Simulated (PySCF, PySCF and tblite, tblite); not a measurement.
# C₂H₈N₂OSi₂: a path driven as rotation about a bond, and NMR exchange, part 2 of 2

PySCF and tblite. Atoms count from 0. Earlier steps stand in the parts before.

### Step 10. Single-point energy, saddle of leg 1: PBE0/pcSseg-1

Job settings and geometry (Å):

```
{"job": {"kind": "sp", "xc": "PBE0", "basis": "pcSseg-1", "pop": false}, "charge": 0, "multiplicity": 1}
N      2.018133    -0.959213     0.255578
Si     0.853520     0.270073     0.566429
C      0.520303     1.420026    -0.918606
Si    -1.248966     0.708061    -1.037854
N     -0.737495    -0.402076     0.220156
C     -1.468499    -1.292681     0.950815
O     -2.141639    -1.038186     1.911787
H      1.910822    -1.847398     0.719192
H      2.991368    -0.704341     0.223876
H      0.906307     0.905055     1.885070
H      0.577138     2.482415    -0.706965
H      1.142380     1.233046    -1.787470
H     -2.318702     1.612404    -0.621940
H     -1.615685    -0.044948    -2.237339
H     -1.388985    -2.342237     0.577272
```

Standard output:

```text
coarse grid: 13592 points
cycle   1  E = -843.9787392643  dE =  1.036e+00  |g| = 9.469e-01  |ddm| = 3.628e+00
cycle   2  E = -843.5833795924  dE =  3.954e-01  |g| = 1.700e+00  |ddm| = 2.094e+00
cycle   3  E = -844.1477557154  dE = -5.644e-01  |g| = 2.672e-01  |ddm| = 1.530e+00
cycle   4  E = -844.1612645365  dE = -1.351e-02  |g| = 8.292e-02  |ddm| = 2.663e-01
cycle   5  E = -844.1626083856  dE = -1.344e-03  |g| = 1.766e-02  |ddm| = 7.670e-02
cycle   6  E = -844.1626616354  dE = -5.325e-05  |g| = 6.652e-03  |ddm| = 1.610e-02
cycle   7  E = -844.1626712605  dE = -9.625e-06  |g| = 1.558e-03  |ddm| = 6.272e-03
final grid: 122440 points
cycle   8  E = -844.2072276591  dE = -3.100e-06  |g| = 1.359e-02  |ddm| = 2.179e-02
cycle   9  E = -844.2071350525  dE =  9.261e-05  |g| = 2.590e-02  |ddm| = 2.734e-02
cycle  10  E = -844.2072620899  dE = -1.270e-04  |g| = 2.507e-03  |ddm| = 1.849e-02
cycle  11  E = -844.2072633805  dE = -1.291e-06  |g| = 2.353e-04  |ddm| = 1.978e-03
cycle  12  E = -844.2072633915  dE = -1.101e-08  |g| = 7.791e-05  |ddm| = 3.298e-04
cycle  13  E = -844.2072633927  dE = -1.180e-09  |g| = 3.455e-05  |ddm| = 1.097e-04
cycle  14  E = -844.2072633929  dE = -2.669e-10  |g| = 8.869e-06  |ddm| = 3.763e-05
converged SCF energy = -844.2072633929
```

It took 9.6 s on 1 thread of Arm Neoverse V1, shared host; peak memory 0.68 GiB.

This run: HOMO -7.44 eV, LUMO -0.44 eV; dipole 3.64 D.

### Step 11. Kinetics and line shapes

Job settings and geometry (Å):

```
{"job": {"smiles": "N[SiH]1C[SiH2]N1C=O", "charge": 0, "mult": 1, "motion": "rotation", "what": "amide", "atoms": [5, 4], "drives": [{"terms": [["t", [6, 5, 4, 3], 0.25], ["t", [6, 5, 4, 1], 0.25], ["t", [14, 5, 4, 3], 0.25], ["t", [14, 5, 4, 1], 0.25]], "by": 180, "n": 12}], "flip": [5, 4], "study": "path", "level": {"kind": "nmr", "xc": "PBE0", "basis": "pcSseg-1"}, "fields": [60, 250, 300], "first": 5, "seed": 491, "kind": "path"}, "charge": 0, "multiplicity": 1}
N      1.939725    -0.929288     0.349456
Si     0.821087     0.345927     0.612335
C      0.509385     1.429804    -0.938107
Si    -1.224074     0.656221    -1.144316
N     -0.801751    -0.293744     0.274514
C     -1.362506    -1.300503     0.936806
O     -0.834920    -1.880519     1.860192
H      1.696383    -1.804457     0.791014
H      2.924840    -0.750493     0.460373
H      0.816148     1.055164     1.891101
H      0.516263     2.500071    -0.758549
H      1.187315     1.243687    -1.764947
H     -2.370635     1.515587    -0.855324
H     -1.451079    -0.201309    -2.304458
H     -2.370597    -1.578157     0.567997
```

Standard output:

```text
stationary points (kcal/mol above the start)
  n  kind          group   xTB      DFT    lowest mode
  0  minimum      C1       0.00     0.00      63.7
  1  saddle       C1      15.95    15.17    -255.8
  2  saddle       C1      15.40    13.46    -254.4
  3  minimum      C1       1.32     1.12      71.6

GFN2-xTB energies: T/K, barrier G, reaction G (kcal/mol), k forward, k back (1/s)
 150.00    14.27     1.02   5.59e-09   1.74e-07
 200.00    14.28     0.99    0.00125      0.015
 250.00    14.30     0.94       2.12       14.2
 298.15    14.34     0.90        264   1.21e+03
 350.00    14.38     0.86   1.09e+04   3.74e+04
 400.00    14.44     0.81    1.6e+05   4.43e+05
 500.00    14.58     0.72   6.93e+06   1.43e+07

PBE0/pcSseg-1 + D3(BJ) energies: T/K, barrier G, reaction G (kcal/mol), k forward, k back (1/s)
 150.00    12.33     0.82   3.36e-06   5.26e-05
 200.00    12.34     0.78      0.138      0.984
 250.00    12.36     0.74       83.5        370
 298.15    12.39     0.70   5.37e+03   1.74e+04
 350.00    12.44     0.65   1.34e+05   3.42e+05
 400.00    12.50     0.60   1.38e+06   2.95e+06
 500.00    12.64     0.51   3.66e+07   6.13e+07
```

Barriers by level (kcal/mol; entropies in cal/(mol K)). Zero-point and thermal terms come from xTB in every row. ΔG‡ leaves symmetry out; the rate counts one path and all 2 saddles; effective ΔG‡, where given, is the barrier that would give that rate by Eyring's equation alone:

| level | ΔE‡ | with zero-point | ΔH‡ | ΔS‡ | ΔG‡ (298 K) | ΔE of reaction | k at 298 K (1/s) | effective ΔG‡ |
| --- | --- | --- | --- | --- | --- | --- | --- | --- |
| GFN2-xTB | 15.40 | 14.31 | 14.19 | -0.5 | 14.34 | 1.32 | 2.6e+02 | 14.15 |
| PBE0/pcSseg-1 + D3(BJ) | 13.46 | 12.37 | 12.25 | -0.5 | 12.39 | 1.12 | 5.4e+03 | 12.36 |

Sites that the driver pairs across this motion, and where their lines would merge (no couplings; faster rotations or exchange between molecules can average them sooner):

| nucleus | sites: shielding (ppm) | proton frequency (MHz) | spread (Hz) | coalescence (K) | lines at 298 K |
| --- | --- | --- | --- | --- | --- |
| ¹H | H7: 29.95; H7 (end): 30.68 | 300 | 220 | 252 | – |
| ¹³C | C5: 16.4; C5 (end): 19.2 | 300 | 213 | 252 | – |
| ¹⁷O | O6: -136.4; O6 (end): -140.8 | 300 | 177 | 250 | – |
| ²⁹Si | Si1: 363.9; Si1 (end): 365.9 | 300 | 118 | 246 | – |
| ²⁹Si | Si3: 379.8; Si3 (end): 381.6 | 300 | 110 | 245 | – |
| ¹⁵N | N4: 124.4; N4 (end): 121.4 | 300 | 90 | 243 | – |
| ¹⁵N | N0: 244.5; N0 (end): 241.9 | 300 | 80 | 242 | – |
| ¹H | H11: 31.22; H11 (end): 31.33 | 300 | 31 | 233 | – |

Rows that set an atom against itself at the end compare its shielding in the two forms.

Lines of quadrupolar nuclei are broad, so their coalescence could hardly be seen.

### Step 12. Nudged elastic band, band settings drawn wide

Job settings and geometry (Å):

```
{"job": {"images": 5, "spring": 1.0, "start": "idpp", "climb": false, "fmax": 0.03, "method": "GFN1-xTB", "steps": 200, "xc": "GFN1-xTB", "basis": "xTB", "kind": "neb"}, "charge": 0, "multiplicity": 1}
N      1.939725    -0.929288     0.349456
Si     0.821087     0.345927     0.612335
C      0.509385     1.429804    -0.938107
Si    -1.224074     0.656221    -1.144316
N     -0.801751    -0.293744     0.274514
C     -1.362506    -1.300503     0.936806
O     -0.834920    -1.880519     1.860192
H      1.696383    -1.804457     0.791014
H      2.924840    -0.750493     0.460373
H      0.816148     1.055164     1.891101
H      0.516263     2.500071    -0.758549
H      1.187315     1.243687    -1.764947
H     -2.370635     1.515587    -0.855324
H     -1.451079    -0.201309    -2.304458
H     -2.370597    -1.578157     0.567997
```

Standard output:

```text
image   E - E0 / eV
  0       0.0000
  1      -0.1203
  2       0.0641
  3      -0.1407
  4       0.0303
```

The run did not converge, so its numbers are no properties of the molecule.

### Step 13. Summary of results

This closing draws on all 2 parts.

| quantity | value |
| --- | --- |
| barrier (PBE0/pcSseg-1 + D3(BJ)) | ΔE‡ 13.5, ΔG‡(298 K) 12.4 kcal/mol |
| barrier (GFN2-xTB) | ΔE‡ 15.4 kcal/mol |
| rate at 298 K | 5.4e+03 s⁻¹ |
| end of the path | 1.1 kcal/mol from the start |
| stages that failed or stayed incomplete | 1 |

What this shows: The barrier is 13.5 kcal/mol at the DFT level (xTB: 15.4); with thermal terms and the count of paths the DFT value gives a rate of 5.4e+03 s⁻¹ at 298 K. An error of 1.4 kcal/mol changes that rate tenfold.
